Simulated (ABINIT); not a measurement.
Crystal: CuF3.

```xyz
4
Lattice="3.7648 0.0000 0.0000 0.0000 3.7648 0.0000 0.0000 0.0000 3.7648" Properties=species:S:1:pos:R:3 pbc="T T T"
Cu    0.0000    0.0000    0.0000
F     1.8824    0.0000    0.0000
F     0.0000    0.0000    1.8824
F     0.0000    1.8824    0.0000
```

The cell comes from a database or a generator and needn't be the stable form of this composition.

| Quantity | Value |
| --- | --- |
| Program | ABINIT 10.8.3 (patched build) |
| Task | relaxation of cell and atoms |
| Functional | PBEsol |
| Potentials or basis | PseudoDojo NC SR PBEsol v0.4.1 standard |
| Cutoff | 1252 eV |
| k mesh | 5 × 5 × 5 |
| Occupations | fermi-dirac, width 0.05 eV |
| Spin | no spin polarisation |

At the start: pressure -2.8 GPa; volume 13.34 Å³/atom.

**Question.** Where does the relaxation end?

**Answer.** Over 4 steps the energy falls by 3.2 meV/atom and the volume is 12.98 Å³/atom (-2.7 %); space group Pm-3m (No. 221, to 0.05 Å).

Step by step:
```
step  energy change (eV)  largest force (eV/Å)  pressure (GPa)  volume (Å³)
   1              0.0000                0.0000           -2.75        53.36
   2             -0.0066                0.0000           -1.95        52.91
   3             -0.0127                0.0000            0.10        51.87
   4             -0.0128                0.0000            0.00        51.92
```

Final structure:
```
Cu F
1.0
     3.73051    0.00000    0.00000
     0.00000    3.73051    0.00000
     0.00000    0.00000    3.73051
Cu F
1 3
Direct
  0.00000 0.00000 0.00000
  0.50000 0.00000 0.00000
  0.00000 0.00000 0.50000
  0.00000 0.50000 0.00000
```

Caveat: the run has no spin polarisation.

Cost: the PBEsol cell relaxation behind this (4 atoms in its input) took 4.2 min of wall time on one thread of AMD EPYC 7R43 (Zen 3). The command was `abinit run.abi > log 2>&1`. The host was shared with other jobs.
